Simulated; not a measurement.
**C2H3B: interaction energy of a dimer with the counterpoise correction**

How strongly do two molecules of C2H3B bind, and how much of that is basis error? The task is the interaction energy of a dimer with the counterpoise correction, for C2H3B.

Computed with an electronic-structure code, driven from Python. Level of theory: B3LYP+D3(BJ)/cc-pVDZ.

## (1) Starting point

Bond lengths: B1–C2 1.466 Å, C2–C3 1.177 Å, B1–H4 1.147 Å, B1–H5 1.214 Å, C3–H6 1.079 Å. Angles: B1–C2–C3 179.1°, C2–B1–H4 122.2°, C2–B1–H5 122.5°, H4–B1–H5 115.1°, C2–C3–H6 177.6°.

The script holds or builds the structure itself.

## (2) Script

File c2h3b_dimer.py:

```python
import dft as az

FIRST = [
    ("B", (-0.8244, 0.6246, -0.3576)),
    ("C", (0.2647, -0.2226, 0.1381)),
    ("C", (1.1326, -0.9171, 0.5246)),
    ("H", (-1.7129, 0.1979, -0.9445)),
    ("H", (-0.8126, 1.8338, -0.2486)),
    ("H", (1.9528, -1.5165, 0.888)),
]
SECOND = [
    ("B", (-2.3543, -1.3038, 1.7498)),
    ("C", (-1.6787, -0.6268, 2.8611)),
    ("C", (-1.1265, -0.0726, 3.7402)),
    ("H", (-1.9897, -1.2135, 0.6659)),
    ("H", (-3.3829, -1.9321, 1.8962)),
    ("H", (-0.6558, 0.426, 4.5732)),
]

def energy(atoms, ghosts=()):
    molecule = az.Crystal.molecule()
    for symbol, xyz in atoms:
        molecule = molecule.atom(symbol, xyz)
    calc = (
        molecule.calculation()
        .basis(gaussian="cc-pVDZ")
        .functional("b3lyp", dispersion="d3bj")
    )
    deck = calc.input()
    if ghosts:
        deck = deck.set(az.key.basis.gaussian.ghost_atoms, [{"symbol": s, "position_ang": list(xyz)} for s, xyz in ghosts])
    return az.Session.from_dict(deck).plan().execute().report["free_energy_ev"]


def main() -> None:
    both = energy(FIRST + SECOND)
    alone = energy(FIRST) + energy(SECOND)
    ghosted = energy(FIRST, SECOND) + energy(SECOND, FIRST)
    print(f"dimer {both:.6f} eV")
    print(f"interaction, uncorrected   {23.060548 * (both - alone):8.3f} kcal/mol")
    print(f"interaction, counterpoise  {23.060548 * (both - ghosted):8.3f} kcal/mol")
    print(f"basis-set superposition    {23.060548 * (alone - ghosted):8.3f} kcal/mol")


if __name__ == "__main__":
    main()
```

## (3) What the engine is handed

The engine receives this input (first run):

```yaml
crystal:
  periodic: [false, false, false]
  atoms:
    - { symbol: B, position_ang: [-0.8244, 0.6246, -0.3576] }
    - { symbol: C, position_ang: [0.2647, -0.2226, 0.1381] }
    - { symbol: C, position_ang: [1.1326, -0.9171, 0.5246] }
    - { symbol: H, position_ang: [-1.7129, 0.1979, -0.9445] }
    - { symbol: H, position_ang: [-0.8126, 1.8338, -0.2486] }
    - { symbol: H, position_ang: [1.9528, -1.5165, 0.888] }
    - { symbol: B, position_ang: [-2.3543, -1.3038, 1.7498] }
    - { symbol: C, position_ang: [-1.6787, -0.6268, 2.8611] }
    - { symbol: C, position_ang: [-1.1265, -0.0726, 3.7402] }
    - { symbol: H, position_ang: [-1.9897, -1.2135, 0.6659] }
    - { symbol: H, position_ang: [-3.3829, -1.9321, 1.8962] }
    - { symbol: H, position_ang: [-0.6558, 0.426, 4.5732] }
basis:
  gaussian:
    orbitals: cc-pVDZ
hamiltonian:
  xc: b3lyp
  dispersion: d3bj
```

## (4) Launch

The run is started by

```bash
python c2h3b_dimer.py
```

The log of the run:

```text
dimer -5593.782942 eV
interaction, uncorrected      1.216 kcal/mol
interaction, counterpoise     1.830 kcal/mol
basis-set superposition       0.614 kcal/mol
```

Run time: 11 s. Hardware: 1 thread of Arm Neoverse V1, shared host; peak memory 0.27 GiB.

## (5) Inputs of later runs

The engine's inputs for some of the other runs:

Run 2, against run 1:

```diff
@@ -10,6 +9,0 @@
-    - { symbol: B, position_ang: [-2.3543, -1.3038, 1.7498] }
-    - { symbol: C, position_ang: [-1.6787, -0.6268, 2.8611] }
-    - { symbol: C, position_ang: [-1.1265, -0.0726, 3.7402] }
-    - { symbol: H, position_ang: [-1.9897, -1.2135, 0.6659] }
-    - { symbol: H, position_ang: [-3.3829, -1.9321, 1.8962] }
-    - { symbol: H, position_ang: [-0.6558, 0.426, 4.5732] }
```

Run 3, against run 1:

```diff
@@ -4,6 +3,0 @@
-    - { symbol: B, position_ang: [-0.8244, 0.6246, -0.3576] }
-    - { symbol: C, position_ang: [0.2647, -0.2226, 0.1381] }
-    - { symbol: C, position_ang: [1.1326, -0.9171, 0.5246] }
-    - { symbol: H, position_ang: [-1.7129, 0.1979, -0.9445] }
-    - { symbol: H, position_ang: [-0.8126, 1.8338, -0.2486] }
-    - { symbol: H, position_ang: [1.9528, -1.5165, 0.888] }
```

Run 5, against run 1:

```diff
@@ -4,6 +3,0 @@
-    - { symbol: B, position_ang: [-0.8244, 0.6246, -0.3576] }
-    - { symbol: C, position_ang: [0.2647, -0.2226, 0.1381] }
-    - { symbol: C, position_ang: [1.1326, -0.9171, 0.5246] }
-    - { symbol: H, position_ang: [-1.7129, 0.1979, -0.9445] }
-    - { symbol: H, position_ang: [-0.8126, 1.8338, -0.2486] }
-    - { symbol: H, position_ang: [1.9528, -1.5165, 0.888] }
@@ -18,0 +13,7 @@
+    ghost_atoms:
+      - { symbol: B, position_ang: [-0.8244, 0.6246, -0.3576] }
+      - { symbol: C, position_ang: [0.2647, -0.2226, 0.1381] }
+      - { symbol: C, position_ang: [1.1326, -0.9171, 0.5246] }
+      - { symbol: H, position_ang: [-1.7129, 0.1979, -0.9445] }
+      - { symbol: H, position_ang: [-0.8126, 1.8338, -0.2486] }
+      - { symbol: H, position_ang: [1.9528, -1.5165, 0.888] }
```

## (6) The engine's runs

From the records of these 5 runs:

```
run  system  ghost atoms  energy (eV)  SCF cycles  CPU time (s)
  1  C4H6B2      not set   -5593.7829          17           3.7
  2   C2H3B      not set   -2796.9179          13          0.84
  3   C2H3B      not set   -2796.9178          13          0.83
  4   C2H3B  a list of 6   -2796.9323          13           2.7
  5   C2H3B  a list of 6   -2796.9300          13           2.8
```

Totals carry meaning only in balanced differences at one level of theory.

## (7) Summary of results

| quantity | value |
| --- | --- |
| interaction energy, uncorrected | 1.216 kcal/mol |
| interaction energy, counterpoise | 1.830 kcal/mol |
| runs compared | 5 |

The pair is unbound at this geometry and level. Uncorrected it is 1.216 kcal/mol, with the counterpoise correction 1.830 kcal/mol; the difference, 0.61 kcal/mol, is the superposition error. The pose is repulsive. What to keep in mind:
- The dimer is a generated trial pose of unrelaxed monomers, not a minimum, so the figure is no binding energy, and the basis set is small.
- b3lyp holds the VWN-RPA fit, as in Gaussian; the form of ORCA and Turbomole is b3lyp5.
